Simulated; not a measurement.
# C2H5NOSi: the cost of one run

All numbers are computed with an electronic-structure code, driven from Python. Level of theory: r2SCAN/def2-SVPD.

**1. The system**

Bond lengths: Si1–O2 1.738 Å, O2–C3 1.389 Å, C3–N4 1.412 Å, C3–C5 1.357 Å, N4–C5 1.361 Å, Si1–H6 1.471 Å, Si1–H7 1.470 Å, Si1–H8 1.471 Å, C5–H9 1.109 Å, C5–H10 1.109 Å. Angles (14 of 17 angles, heavy atoms first): Si1–O2–C3 120.2°, O2–C3–N4 150.5°, O2–C3–C5 150.6°, N4–C3–C5 58.8°, C3–N4–C5 58.5°, C3–C5–N4 62.6°, O2–Si1–H6 109.5°, O2–Si1–H7 109.4°, O2–Si1–H8 109.5°, C3–C5–H9 114.0°, C3–C5–H10 114.0°, N4–C5–H9 112.8°, N4–C5–H10 112.9°, H6–Si1–H7 109.5°.

Input file c2h5nosi.xyz:

```xyz
10

Si    1.93820    0.19000   -0.05990
O     0.43050    0.27970    0.79940
C    -0.75980   -0.03530    0.15740
N    -1.46320   -0.44750   -0.99550
C    -2.10920   -0.17570    0.17130
H     1.90360    1.10820   -1.20800
H     3.03750    0.57030    0.83950
H     2.14890   -1.18460   -0.53820
H    -2.46300   -1.08980    0.69080
H    -2.66370    0.78470    0.14310
```

**2. Script**

Contents of run_ip.py:

```python
# -*- coding: utf-8 -*-
"""Vertical ionisation energy and electron affinity of C2H5NOSi."""

import dft as az


def energy_of(molecule, charge=0, unpaired=0):
    calc = molecule.calculation().basis(gaussian="def2-SVPD").functional("r2SCAN")
    if charge:
        calc = calc.charge(charge)
    if unpaired:
        calc = calc.spin("collinear", total=unpaired)
    return calc.run(threads=1).report["free_energy_ev"]


def main():
    system = az.Crystal.molecule_from_extxyz("c2h5nosi.xyz")

    # delta-SCF style differences, no relaxation
    parent = energy_of(system, 0, 0)
    cation = energy_of(system, 1, 1)
    print(f"E(N)   = {parent:.5f} eV")
    print(f"E(N-1) = {cation:.5f} eV  (1 unpaired)")
    print(f"vertical ionisation energy {cation - parent:.3f} eV")
    anion = energy_of(system, -1, 1)
    print(f"E(N+1) = {anion:.5f} eV  (1 unpaired)")
    print(f"vertical electron affinity {parent - anion:.3f} eV" + ("" if anion < parent else " (unbound in this basis)"))
    print(f"fundamental gap IP - EA = {cation + anion - 2 * parent:.3f} eV")


if __name__ == "__main__":
    main()
```

**3. What the engine is handed**

The engine receives this input (first run):

```yaml
crystal:
  periodic: [false, false, false]
  atoms:
    - { symbol: Si, position_ang: [1.9382, 0.19, -0.0599] }
    - { symbol: O, position_ang: [0.4305, 0.2797, 0.7994] }
    - { symbol: C, position_ang: [-0.7598, -0.0353, 0.1574] }
    - { symbol: "N", position_ang: [-1.4632, -0.4475, -0.9955] }
    - { symbol: C, position_ang: [-2.1092, -0.1757, 0.1713] }
    - { symbol: H, position_ang: [1.9036, 1.1082, -1.208] }
    - { symbol: H, position_ang: [3.0375, 0.5703, 0.8395] }
    - { symbol: H, position_ang: [2.1489, -1.1846, -0.5382] }
    - { symbol: H, position_ang: [-2.463, -1.0898, 0.6908] }
    - { symbol: H, position_ang: [-2.6637, 0.7847, 0.1431] }
basis:
  gaussian:
    orbitals: def2-SVPD
hamiltonian:
  xc: r2scan
```

**4. Launch**

Launch:

```console
$ python run_ip.py
```

Q: Estimate wall time and peak memory on 1 thread of Intel Xeon 6975P-C (Granite Rapids), shared host.

About 47 s, with a peak of 0.47 GiB.
